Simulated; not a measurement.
# Ionising polonium step by step, Po⁶³⁺ to Po⁸³⁺

The task here is to estimate one member of a computed series from the others.

Program: a radial shooting solver on a logarithmic mesh, Libxc functionals. Level of theory: Dirac Kohn-Sham, LB94 model potential, spin-unpolarised, spherical densities, finite nucleus; open shells fill j = l - 1/2 first. These are calculated values, not measurements, unless marked.

## The system

| Item | Value |
| --- | --- |
| element | polonium (Z = 84) |
| charges | 63 to 83 |
| first configuration | [Ar] 3d3 |
| last configuration | 1s1 |

LB94 adds a gradient term to the LDA potential that gives it a −1/r tail. It is a model potential with no energy functional, so Etot and Exc are not given.

Set-up of the first run:

The run's settings:

```text
Z 84
configuration [Ar] 3d3
relativity Dirac
functional lda,pw
model_potential LB94
spin unpolarised
j_filling energy
nucleus finite rms 5.5628 fm
c 137.035999084
```

Steps of the session up to this table: Po⁶³⁺, [Ar] 3d3.

One of the session's tables, all rows but one given; the rest of the session is left out.

It belongs to the step «Po⁶³⁺, [Ar] 3d3». Radial moments (bohr):

```
level      <r>  outermost maximum (interpolated)  90 % within  nodes
2s1/2  0.06419                            0.0553        0.101      1
2p1/2  0.05247                            0.0402       0.0878      0
2p3/2  0.06146                            0.0481       0.0996      0
3s1/2        ?                                 ?            ?      ?
3p1/2   0.1501                             0.140        0.225      1
3p3/2   0.1643                             0.155        0.244      1
3d3/2   0.1405                             0.118        0.216      0
3d5/2   0.1449                             0.122        0.221      0
```

Estimate the missing values for 3s1/2.

As computed: <r>: 0.1602; outermost maximum (interpolated): 0.152; 90 % within: 0.235; nodes: 2. In the column «<r>» it lies between 3p1/2 (0.1501) and 3p3/2 (0.1643).

Caveats from the session: Spin polarisation and multiplet splitting are left out.

Run times: 21 timed runs behind this needed 0.01 to 0.06 s of wall time each (median 0.03 s), on one thread (processor not recorded).
